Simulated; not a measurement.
**Ru3N: a trial structure relaxed**

Where does Ru3N go from the start given, Cu3Au (L1_2) type (Pm-3m, No. 221)?

Program: an electronic-structure code. Level of theory: DFT PBE, scalar-relativistic, plane waves, PAW. These are calculated values, not measurements.

## 1. The structure to begin with

The structure is cubic, space group Pm-3m (No. 221). The conventional cell has a = 3.555 Å, b = 3.555 Å, c = 3.555 Å, α = 90.00°, β = 90.00°, γ = 90.00°. Ru (site symmetry 4/mmm) has 8 Ru at 2.51 Å and 4 N at 2.51 Å as nearest neighbours. N (site symmetry m-3m) is surrounded by 12 Ru at 2.51 Å.

As a file:

```
CELL_PARAMETERS angstrom
3.55459 0.00000 0.00000
0.00000 3.55459 0.00000
0.00000 0.00000 3.55459
ATOMIC_POSITIONS crystal
Ru 0.00000 0.50000 0.50000
Ru 0.50000 0.00000 0.50000
Ru 0.50000 0.50000 0.00000
N 0.00000 0.00000 0.00000
```

## 2. A first look at the start

input.yaml

```yaml
crystal:
  lattice:
    - [3.5545931273, 0.0, 0.0]
    - [0.0, 3.5545931273, 0.0]
    - [0.0, 0.0, 3.5545931273]
  atoms:
    - { symbol: Ru, position: [0.0, 0.5, 0.5], spin: 1.0 }
    - { symbol: Ru, position: [0.5, 0.0, 0.5], spin: 1.0 }
    - { symbol: Ru, position: [0.5, 0.5, 0.0], spin: 1.0 }
    - { symbol: "N", position: [0.0, 0.0, 0.0] }
basis:
  ecutwfc: 420
kpoints:
  mp_grid: { grid: [6, 6, 6] }
hamiltonian:
  xc: pbe
scf:
  occupations: { method: gaussian, width: 0.1 }
  lower_state_search: "off"
output:
  forces: true
  stress: true
  eigenvalues: true
  populations: true
magnetization:
  spin_polarized: true
```

Started as:

```
$ dft run input.yaml --threads 1 --pin off --max-ram 2560MiB --backend cpu --events-out ev --progress --plain --runs-dir out
```

Output, shortened:

```text
[...]
SCF converged after 19 iterations
Magnetization: 0.0000 μB (26.5000 up, 26.5000 down)
Absolute magnetization: 0.0000 μB (∫|ρ↑−ρ↓|, with the PAW one-centre terms)
Spin contamination: 0.0000 ħ² per cell (⟨S²⟩ above its minimum at these occupations)
Per-site moments (μB) at R_I (Å): [(1.0230437774806715e-5, 1.0368092231775823), (1.023043777484524e-5, 1.0368092231775823), (1.0230437774740487e-5, 1.0368092231775823), (-4.281218118548427e-6, 1.0368092231775823)]
Free energy (F): -18013.574983 eV
[...]
E sigma→0 (E₀):  -18013.558410 eV
Entropy (-TS):   -0.033146 eV (-8.287 meV/atom)
Fermi energy:    23.623901 eV
[...]
--- Forces (eV/Å), atoms counted from 1 ---
  atom   1  Ru     0.00000000    -0.00000000    -0.00000000
  atom   2  Ru     0.00000000    -0.00000000    -0.00000000
  atom   3  Ru     0.00000000    -0.00000000    -0.00000000
  atom   4  N     -0.00000000     0.00000000     0.00000000
[...]
--- Stress (GPa, compression-positive) ---
       40.082713       0.000000       0.000000
       -0.000000      40.082713       0.000000
        0.000000       0.000000      40.082713
  P = ⅓ Tr σ = 40.0827 GPa (400.827 kbar)
--- Band table (eV; the first three rows and the last of 40) ---
[...]
--- Löwdin populations: 4 sites ---
  site symbol       q [e]    m [muB]
     0     Ru     15.7125     0.0000
     1     Ru     15.7125     0.0000
     2     Ru     15.7125     0.0000
     3      N      5.6619    -0.0000
  spilling = 0.003787 (of n_electrons = 53.000000)
```

Wall time 3.3 s (1 thread of Intel Xeon 6975P-C (Granite Rapids), shared host); peak memory 0.36 GiB.

Per atom:

```csv
atom,Löwdin electrons
Ru1,15.71
Ru2,15.71
Ru3,15.71
N4,5.66
```

The Löwdin counts miss 0.20 of the 53 electrons, which the atomic orbitals do not span, so they are no charges.

From the probe: pressure 40.1 GPa, largest force 0.00 eV/Å, gap on this mesh none (metal). With stress or forces this large, a rough relaxation on a coarse mesh goes ahead of the careful one.

## 3. Coarse relaxation

input.yaml

```yaml
crystal:
  lattice:
    - [3.5545931273, 0.0, 0.0]
    - [0.0, 3.5545931273, 0.0]
    - [0.0, 0.0, 3.5545931273]
  atoms:
    - { symbol: Ru, position: [0.0, 0.5, 0.5] }
    - { symbol: Ru, position: [0.5, 0.0, 0.5] }
    - { symbol: Ru, position: [0.5, 0.5, 0.0] }
    - { symbol: "N", position: [0.0, 0.0, 0.0] }
basis:
  ecutwfc: 420
kpoints:
  mp_grid: { grid: [6, 6, 6] }
hamiltonian:
  xc: pbe
scf:
  occupations: { method: gaussian, width: 0.1 }
  lower_state_search: "off"
output:
  forces: true
  stress: true
  eigenvalues: true
relax:
  adjacent_minimum: "off"
  f_tol: 0.04
  max_steps: 70
  cell: { stress_tol: 0.4 }
```

Started as:

```
$ dft run input.yaml --threads 1 --pin off --max-ram 2560MiB --backend cpu --events-out ev --progress --plain --runs-dir out
```

Output:

```text
Warning: RAYON_NUM_THREADS=1 ignored (pool sized by the plan → 1); use --threads N
Engine: dft, x86_64-unknown-linux-gnu
Pseudopotentials: kind: paw
Pseudopotential: Ru, paw, valence charge 16, recommended cutoff 420 eV (normal), Ru.paw
Pseudopotential: N, paw, valence charge 5, recommended cutoff 420 eV (normal), N.paw
Functional definition: PBE
  parameter kappa = 0.804
  parameter beta = 0.06672455060314922
  exchange = pbe_x(kappa = kappa, mu = beta*pi^2/3)
  correlation = pbe_c(beta = beta)
Crystal: 4 atoms, lattice volume = 44.913 Å³
Basis set: ecut = 420 eV, 895 PW (Γ), exchange–correlation on 48×48×48 points (8 copies of the dense FFT grid, shifted against one another)
Bands: 32, of which v1, the nominal top of the filled ones, is band 27 counted from 1 (26 counted from 0)
Symmetry: 48 space group operations
Space group: Pm-3m (ITA 221), of the structure as read, at distance tolerance 3.6e-5 Å
k-points: 20 of 216
Non-local potential: Ru, projectors of the file, l = 0: 3, l = 1: 2, l = 2: 2, l = 3: 1
Non-local potential: N, projectors of the file, l = 0: 2, l = 1: 2, l = 2: 1
PAW form: soft (Blöchl's): semilocal exchange-correlation on the pseudo side does not see the compensation charge
PAW one-centre angular grid: Ru, 590 points (default); XC on 64 Gauss nodes
PAW one-centre angular grid: N, 110 points (default); XC on 64 Gauss nodes
Initial density: superposition of atomic densities (neutral atoms: chi_scale 0, normalization atom), corrected by the library's trained network
Initial wavefunctions: pseudopotential atomic-orbital guess
Functional: x = pbe(κ = 0.804, μ = 0.2195149727645171), c = pbe(β = 0.06672455060314922)
SCF iter   1: F=—  HF=-18013.587222 eV  |F-HF|=—  |Δ(HF+E_count)|=         —  Δρ=1.01e-2  dr2=4.17e-2  ethr=1.77e-3  ⟨swp⟩=5.3  Hψ=2470  notcnv=0
preconditioner: auto → Kerker (q_TF=auto, 2.805 Å⁻¹)  [metal: Δε(μ)=0.047 eV  Ē_g=5.831 eV  σ=0.100 eV  W_gap=0.26  n_scr=18 (ndim 8)  ℏωp=29.8 eV  f_vac=0.000  D(μ)=5.82/eV (n_scr^D=80)]
SCF iter   2: F=—  HF=-18013.577685 eV  |F-HF|=—  |Δ(HF+E_count)|=   9.54e-3  Δρ=5.44e-3  dr2=1.10e-2  ethr=7.86e-5  ⟨swp⟩=1.2  Hψ=828  notcnv=0
SCF iter   3: F=—  HF=-18013.575149 eV  |F-HF|=—  |Δ(HF+E_count)|=   2.54e-3  Δρ=1.25e-3  dr2=4.89e-4  ethr=2.08e-5  ⟨swp⟩=2.0  Hψ=1011  notcnv=0
SCF iter   4: F=—  HF=-18013.575043 eV  |F-HF|=—  |Δ(HF+E_count)|=   1.06e-4  Δρ=2.12e-4  dr2=1.59e-5  ethr=9.22e-7  ⟨swp⟩=2.1  Hψ=926  notcnv=0
SCF iter   5: F=—  HF=-18013.574983 eV  |F-HF|=—  |Δ(HF+E_count)|=   5.97e-5  Δρ=5.86e-5  dr2=6.79e-7  ethr=3.00e-8  ⟨swp⟩=2.1  Hψ=1091  notcnv=0
SCF iter   6: F=—  HF=-18013.574983 eV  |F-HF|=—  |Δ(HF+E_count)|=   9.60e-8  Δρ=2.25e-5  dr2=1.19e-7  ethr=1.89e-10  ⟨swp⟩=6.0  Hψ=2714  notcnv=0
SCF iter   7: F=-18013.574983 eV  HF=-18013.574983 eV  |F-HF|=2.24e-9  |Δ(HF+E_count)|=   1.62e-8  Δρ=3.67e-6  dr2=6.46e-9  ethr=1.89e-10  ⟨swp⟩=4.0  Hψ=2031  notcnv=0
SCF 1 converged in 7 iterations: F = -18013.574983 eV  dr2 = 6.46e-9
relax step   1: F+E_penalty+E_count = -18013.57498319 eV  Δ(F+E_penalty+E_count) = +0.000e0 eV  max|allowed force component| = 2.593e-28 eV/Å  Δτ_max = 0.0000 Å  P = +40.083 GPa  Ω = 44.913 Å³  (7 SCF iters, dr2 threshold 1.00e-7 eV, accepted)
Crystal: 4 atoms, lattice volume = 51.807 Å³
Basis set: ecut = 420 eV, 1021 PW (Γ), exchange–correlation on 48×48×48 points (8 copies of the dense FFT grid, shifted against one another)
Initial density: handed on by an earlier stage of this run
Initial wavefunctions: those handed on with the density
iter 1 solved again at ethr=7.69e-5 eV; its pass at ethr=3.10e-3 eV (dr2=4.07e-2 eV) is discarded
SCF iter   1: F=—  HF=-18014.197470 eV  |F-HF|=—  |Δ(HF+E_count)|=         —  Δρ=8.70e-3  dr2=4.08e-2  ethr=7.69e-5  ⟨swp⟩=1.4  Hψ=3173  notcnv=0
preconditioner: auto → Kerker (q_TF=auto, 2.739 Å⁻¹)  [metal: Δε(μ)=0.014 eV  Ē_g=4.933 eV  σ=0.100 eV  W_gap=0.08  n_scr=18 (ndim 8)  ℏωp=27.8 eV  f_vac=0.000  D(μ)=8.13/eV (n_scr^D=122)]
SCF iter   2: F=—  HF=-18014.191338 eV  |F-HF|=—  |Δ(HF+E_count)|=   6.13e-3  Δρ=4.10e-3  dr2=1.18e-2  ethr=7.69e-5  ⟨swp⟩=1.0  Hψ=640  notcnv=0
SCF iter   3: F=—  HF=-18014.188624 eV  |F-HF|=—  |Δ(HF+E_count)|=   2.71e-3  Δρ=1.34e-3  dr2=1.60e-3  ethr=2.22e-5  ⟨swp⟩=2.3  Hψ=860  notcnv=0
SCF iter   4: F=—  HF=-18014.188177 eV  |F-HF|=—  |Δ(HF+E_count)|=   4.47e-4  Δρ=2.82e-4  dr2=4.69e-5  ethr=3.02e-6  ⟨swp⟩=2.1  Hψ=866  notcnv=0
SCF iter   5: F=—  HF=-18014.187221 eV  |F-HF|=—  |Δ(HF+E_count)|=   9.56e-4  Δρ=5.75e-5  dr2=1.20e-6  ethr=8.86e-8  ⟨swp⟩=2.1  Hψ=880  notcnv=0
SCF iter   6: F=-18014.187221 eV  HF=-18014.187221 eV  |F-HF|=7.13e-10  |Δ(HF+E_count)|=   3.07e-7  Δρ=1.01e-5  dr2=2.53e-8  ethr=7.55e-10  ⟨swp⟩=4.9  Hψ=2344  notcnv=0
SCF 2 converged in 6 iterations: F = -18014.187221 eV  dr2 = 2.53e-8
relax step   2: F+E_penalty+E_count = -18014.18722133 eV  Δ(F+E_penalty+E_count) = -6.122e-1 eV  max|allowed force component| = 1.466e-29 eV/Å  Δτ_max = 0.0000 Å  P = -5.549 GPa  Ω = 51.807 Å³  energy of the carried Pulay correction = -1.047e-2 eV  (6 SCF iters, dr2 threshold 4.00e-7 eV, accepted)
Crystal: 4 atoms, lattice volume = 50.858 Å³
iter 1 solved again at ethr=1.06e-6 eV; its pass at ethr=3.10e-3 eV (dr2=5.60e-4 eV) is discarded
SCF iter   1: F=—  HF=-18014.209343 eV  |F-HF|=—  |Δ(HF+E_count)|=         —  Δρ=9.93e-4  dr2=5.43e-4  ethr=1.06e-6  ⟨swp⟩=2.0  Hψ=2784  notcnv=0
preconditioner: auto → Kerker (q_TF=auto, 2.747 Å⁻¹)  [metal: Δε(μ)=0.026 eV  Ē_g=5.029 eV  σ=0.100 eV  W_gap=0.14  n_scr=18 (ndim 8)  ℏωp=28.0 eV  f_vac=0.000  D(μ)=6.93/eV (n_scr^D=92)]
SCF iter   2: F=—  HF=-18014.209261 eV  |F-HF|=—  |Δ(HF+E_count)|=   8.13e-5  Δρ=5.14e-4  dr2=1.77e-4  ethr=1.03e-6  ⟨swp⟩=1.0  Hψ=640  notcnv=0
SCF iter   3: F=—  HF=-18014.208412 eV  |F-HF|=—  |Δ(HF+E_count)|=   8.50e-4  Δρ=1.39e-4  dr2=1.79e-5  ethr=3.33e-7  ⟨swp⟩=2.0  Hψ=811  notcnv=0
SCF iter   4: F=—  HF=-18014.208407 eV  |F-HF|=—  |Δ(HF+E_count)|=   4.64e-6  Δρ=3.21e-5  dr2=4.74e-7  ethr=3.37e-8  ⟨swp⟩=2.1  Hψ=874  notcnv=0
iter 5 did not close the SCF: its close was put off for the readings that it lacked (scf_convergence_deferred on its scf_iter line)
SCF iter   5: F=-18014.208407 eV  HF=-18014.208407 eV  |F-HF|=2.38e-9  |Δ(HF+E_count)|=   9.23e-9  Δρ=6.34e-6  dr2=1.65e-8  ethr=8.93e-10  ⟨swp⟩=2.4  Hψ=965  notcnv=0
SCF iter   6: F=-18014.208407 eV  HF=-18014.208407 eV  |F-HF|=4.37e-11  |Δ(HF+E_count)|=   2.38e-9  Δρ=1.33e-6  dr2=7.17e-10  ethr=3.12e-11  ⟨swp⟩=1.8  Hψ=1824  notcnv=0
SCF 3 converged in 6 iterations: F = -18014.208407 eV  dr2 = 7.17e-10
relax step   3: F+E_penalty+E_count = -18014.20840721 eV  Δ(F+E_penalty+E_count) = -2.119e-2 eV  max|allowed force component| = 3.417e-29 eV/Å  Δτ_max = 0.0000 Å  P = -1.075 GPa  Ω = 50.858 Å³  energy of the carried Pulay correction = -9.117e-3 eV  (6 SCF iters, dr2 threshold 4.00e-7 eV, accepted)
Crystal: 4 atoms, lattice volume = 50.635 Å³
iter 1 solved again at ethr=5.70e-8 eV; its pass at ethr=3.10e-3 eV (dr2=3.02e-5 eV) is discarded
SCF iter   1: F=—  HF=-18014.210230 eV  |F-HF|=—  |Δ(HF+E_count)|=         —  Δρ=2.37e-4  dr2=3.09e-5  ethr=5.70e-8  ⟨swp⟩=2.0  Hψ=2737  notcnv=0
preconditioner: auto → Kerker (q_TF=auto, 2.749 Å⁻¹)  [metal: Δε(μ)=0.022 eV  Ē_g=5.054 eV  σ=0.100 eV  W_gap=0.12  n_scr=18 (ndim 8)  ℏωp=28.1 eV  f_vac=0.000  D(μ)=7.01/eV (n_scr^D=92)]
SCF iter   2: F=—  HF=-18014.209453 eV  |F-HF|=—  |Δ(HF+E_count)|=   7.78e-4  Δρ=1.21e-4  dr2=1.01e-5  ethr=5.70e-8  ⟨swp⟩=1.0  Hψ=640  notcnv=0
SCF iter   3: F=—  HF=-18014.209450 eV  |F-HF|=—  |Δ(HF+E_count)|=   2.34e-6  Δρ=3.48e-5  dr2=9.90e-7  ethr=1.90e-8  ⟨swp⟩=2.0  Hψ=800  notcnv=0
iter 4 did not close the SCF: its close was put off for the readings that it lacked (scf_convergence_deferred on its scf_iter line)
SCF iter   4: F=-18014.209450 eV  HF=-18014.209450 eV  |F-HF|=7.35e-9  |Δ(HF+E_count)|=   2.65e-7  Δρ=7.58e-6  dr2=2.26e-8  ethr=1.87e-9  ⟨swp⟩=2.1  Hψ=868  notcnv=0
iter 5 did not close the SCF: its close was put off for the readings that it lacked (scf_convergence_deferred on its scf_iter line)
SCF iter   5: F=-18014.209450 eV  HF=-18014.209450 eV  |F-HF|=6.98e-10  |Δ(HF+E_count)|=  4.22e-10  Δρ=2.01e-6  dr2=1.48e-9  ethr=4.27e-11  ⟨swp⟩=2.1  Hψ=907  notcnv=0
SCF iter   6: F=-18014.209450 eV  HF=-18014.209450 eV  |F-HF|=1.09e-11  |Δ(HF+E_count)|=  9.82e-11  Δρ=3.83e-7  dr2=4.60e-11  ethr=2.80e-12  ⟨swp⟩=1.1  Hψ=1918  notcnv=0
SCF 4 converged in 6 iterations: F = -18014.209450 eV  dr2 = 4.60e-11
relax step   4: F+E_penalty+E_count = -18014.20944999 eV  Δ(F+E_penalty+E_count) = -1.043e-3 eV  max|allowed force component| = 1.282e-29 eV/Å  Δτ_max = 0.0000 Å  P = +0.042 GPa  Ω = 50.635 Å³  energy of the carried Pulay correction = -8.796e-3 eV  (6 SCF iters, dr2 threshold 4.00e-7 eV, accepted)
Basis set: ecut = 420 eV, 1021 PW (Γ), exchange–correlation on 50×50×50 points (8 copies of the dense FFT grid, shifted against one another)
Initial wavefunctions: pseudopotential atomic-orbital guess (no wavefunctions were taken with the density)
iter 1 solved again at ethr=1.44e-7 eV; its pass at ethr=3.10e-3 eV (dr2=7.64e-5 eV) is discarded
SCF iter   1: F=—  HF=-18014.222112 eV  |F-HF|=—  |Δ(HF+E_count)|=         —  Δρ=6.91e-4  dr2=5.50e-5  ethr=1.44e-7  ⟨swp⟩=3.0  Hψ=3996  notcnv=0
preconditioner: auto → Kerker (q_TF=auto, 2.749 Å⁻¹)  [metal: Δε(μ)=0.021 eV  Ē_g=5.054 eV  σ=0.100 eV  W_gap=0.12  n_scr=18 (ndim 8)  ℏωp=28.1 eV  f_vac=0.000  D(μ)=7.05/eV (n_scr^D=92)]
SCF iter   2: F=—  HF=-18014.222117 eV  |F-HF|=—  |Δ(HF+E_count)|=   4.70e-6  Δρ=3.44e-4  dr2=9.99e-6  ethr=1.04e-7  ⟨swp⟩=2.0  Hψ=760  notcnv=0
SCF iter   3: F=—  HF=-18014.222168 eV  |F-HF|=—  |Δ(HF+E_count)|=   5.06e-5  Δρ=4.00e-5  dr2=1.81e-7  ethr=1.89e-8  ⟨swp⟩=2.0  Hψ=892  notcnv=0
SCF iter   4: F=—  HF=-18014.222168 eV  |F-HF|=—  |Δ(HF+E_count)|=   1.41e-7  Δρ=4.83e-6  dr2=4.36e-9  ethr=3.42e-10  ⟨swp⟩=2.0  Hψ=826  notcnv=0
iter 5 did not close the SCF: its close was put off for the readings that it lacked (scf_convergence_deferred on its scf_iter line)
SCF iter   5: F=-18014.222168 eV  HF=-18014.222168 eV  |F-HF|=4.00e-10  |Δ(HF+E_count)|=   1.72e-9  Δρ=1.09e-6  dr2=7.83e-10  ethr=8.23e-12  ⟨swp⟩=2.0  Hψ=818  notcnv=0
SCF iter   6: F=-18014.222168 eV  HF=-18014.222168 eV  |F-HF|=1.09e-11  |Δ(HF+E_count)|=  1.82e-11  Δρ=2.22e-7  dr2=2.73e-11  ethr=1.48e-12  ⟨swp⟩=2.0  Hψ=1920  notcnv=0
SCF 5 converged in 6 iterations: F = -18014.222168 eV  dr2 = 2.73e-11
relax step   5: F+E_penalty+E_count = -18014.22216752 eV  Δ(F+E_penalty+E_count) = -1.272e-2 eV  max|allowed force component| = 1.612e-29 eV/Å  Δτ_max = 0.0000 Å  P = +0.345 GPa  Ω = 50.635 Å³  stress off target by 3.45e-1 GPa  SCF on the basis re-selected at this cell (its energy is not comparable with the rows above)  (6 SCF iters)
basis re-selected at this cell: Δ(F+E_penalty+E_count) = -1.272e-2 eV, ΔP = +0.304 GPa vs the last step (what re-selecting the basis moved, of the pressure what is left beyond the Pulay correction that the steps carried, after the strain that the cell walked since its last selection, with what the two solves' SCF thresholds leave and, on support functions, any second-order correction that the steps lacked; it is no measure of the basis error at this ecutwfc). The dense FFT grid was sized anew with the basis: this SCF ran on 25×25×25 points, the steps before it on 24×24×24, so part of this shift can come from that change (see relax.cell in the input reference). This SCF's stress stands 3.45e-1 GPa from its target on what of the cell is left free (relax.cell.stress_tol is 4.00e-1 GPa) and its largest allowed force component is 1.61e-29 eV/Å (relax.f_tol is 4.00e-2 eV/Å): within both
SCF converged after 6 iterations
Free energy (F): -18014.222168 eV
Harris-Foulkes:  -18014.222168 eV  (|F-HF|=1.09e-11)
Internal energy: -18014.186942 eV  (E = F + TS)
E sigma→0 (E₀):  -18014.204555 eV
Entropy (-TS):   -0.035226 eV (-8.806 meV/atom)
Fermi energy:    20.313690 eV
--- Per-component energies (eV) ---
  E_band       = -249.335498
  E_kinetic    = 1668.120736
  E_local      = -4401.387220  (includes V_loc(G=0)·N_el)
  E_nonlocal   = 1084.574132
  E_hartree    = 1437.540018
  E_xc         = -628.031112
  E_vxc        = -789.045255  (∫ρ·V_xc dr)
  E_paw        = -10510.796226  (= ΣΔE_a)
  E_vpaw       = -686.677537  (= ΣTr[D̂ρ^β])
  E_aug_tail   = -0.000455  (compensation charges beyond the density's cutoff)
  E_ewald      = -6664.206816
  E_smearing   = -0.035226  (= −TS)
  E_closure    = -0.000000  (closes the sum)
  Σ components = -18014.222168   (vs F -18014.222168, Δ=0.00e0)
--- Forces (eV/Å), atoms counted from 1 ---
  atom   1  Ru     0.00000000     0.00000000    -0.00000000
  atom   2  Ru    -0.00000000     0.00000000    -0.00000000
  atom   3  Ru    -0.00000000    -0.00000000     0.00000000
  atom   4  N     -0.00000000    -0.00000000    -0.00000000
  max |Σ_I F_I| component: 1.97e-29 eV/Å
--- Stress (GPa, compression-positive) ---
        0.345114       0.000000      -0.000000
        0.000000       0.345114      -0.000000
       -0.000000      -0.000000       0.345114
  P = ⅓ Tr σ = 0.3451 GPa (3.451 kbar)
--- Band table (eV; the first three rows and the last of 20) ---
  k-point 0: bands = ["-52.7201", "-52.4784", "-52.4784", "-23.0959", "-23.0959", "-23.0959", "-22.4704", "-22.4704", "-22.4704", "-22.2035", "-22.2035", "-22.2035", "5.1919", "12.8489", "15.0127", "15.0127", "15.0127", "15.4890", "15.4890", "17.0767", "17.0767", "17.0767", "18.0805", "19.5045", "19.5045", "19.5045", "21.0430", "21.0430", "22.3210", "22.8648", "22.8648", "22.8648"]
  k-point 1: bands = ["-52.7059", "-52.4927", "-52.4782", "-23.0635", "-23.0635", "-23.0424", "-22.4820", "-22.4820", "-22.4746", "-22.2697", "-22.2269", "-22.2269", "5.3139", "13.1691", "14.8943", "15.0969", "15.0969", "15.1130", "15.8261", "16.7965", "16.9414", "16.9414", "19.2314", "19.3071", "20.0104", "20.0104", "20.6905", "21.0513", "21.8992", "21.8992", "21.9345", "22.8659"]
  k-point 2: bands = ["-52.6692", "-52.5296", "-52.4779", "-22.9868", "-22.9868", "-22.8927", "-22.5199", "-22.5199", "-22.4832", "-22.4446", "-22.2711", "-22.2711", "5.5770", "13.6254", "14.1472", "15.1378", "15.1378", "15.3411", "16.7008", "17.1980", "17.1980", "17.4184", "18.8919", "19.3730", "20.1070", "20.1070", "20.6626", "20.7616", "20.9728", "20.9728", "21.2493", "22.8680"]
  k-point 19: bands = ["-52.5575", "-52.5575", "-52.5575", "-23.4714", "-22.9477", "-22.9477", "-22.9477", "-22.2992", "-22.2992", "-22.1681", "-22.1681", "-22.1681", "5.6354", "14.8797", "14.8797", "14.8797", "16.1203", "16.1203", "16.1203", "17.4601", "17.4601", "17.4601", "17.6768", "19.2915", "19.2915", "19.2915", "20.3323", "20.3323", "21.4405", "22.3202", "22.3202", "22.3202"]
--- Relaxed structure (4 steps of the walk, 4 accepted, 1 SCFs on fresh bases) ---
  F+E_penalty+E_count = -18014.22216752 eV   max|allowed force component| = 1.612e-29 eV/Å   (the final SCF, on the basis selected at the relaxed cell)
  cell:  # Å, volume = 50.6350 Å³
    - [3.699561538634149, -4.493836536903551e-34, 1.2839532962581571e-33]
    - [-4.0444528832131946e-33, 3.699561538634149, -1.2839532962581574e-34]
    - [1.0271626370065257e-33, 1.2839532962581572e-34, 3.699561538634149]
  atoms:
    - { symbol: Ru, position: [-3.79270119754906e-33, 0.5, 0.5] }
    - { symbol: Ru, position: [0.5, 3.1064028856117006e-33, 0.5] }
    - { symbol: Ru, position: [0.5, 0.5, 6.862983119374617e-34] }
    - { symbol: N, position: [4.587362400844936e-33, -1.9505320444538792e-33, -1.8060481893090502e-34] }
```

Wall time 4.5 s (1 thread of Intel Xeon 6975P-C (Granite Rapids), shared host); peak memory 0.37 GiB.

The steps of the relaxation:

| step | energy from step 1 (eV/cell) | largest force component (eV/Å) | pressure (GPa) | volume (Å³) |
| --- | --- | --- | --- | --- |
| 1 | 0.0000 | 0.0000 | 40.08 | 44.91 |
| 2 | -0.6122 | 0.0000 | -5.55 | 51.81 |
| 3 | -0.6334 | 0.0000 | -1.07 | 50.86 |
| 4 | -0.6345 | 0.0000 | 0.04 | 50.64 |
| 5 | -0.6472 | 0.0000 | 0.35 | 50.64 |

Step 1 is the start. Step 5 repeats the geometry before it on a plane-wave basis chosen anew for that cell, so its energy need not be comparable with the rows above.

|  | before | after | change |
| --- | --- | --- | --- |
| a (Å) | 3.555 | 3.700 | +4.1 % |
| b (Å) | 3.555 | 3.700 | +4.1 % |
| c (Å) | 3.555 | 3.700 | +4.1 % |
| volume (Å³/atom) | 11.23 | 12.66 | +12.7 % |
| shortest distance (Å) | 2.513 | 2.616 | +4.1 % |
| space group (0.01 Å) | Pm-3m | Pm-3m | same |

The run keeps the 48 symmetry operations of the start, so it could not have lowered the symmetry.

[end of part 1 of 3]
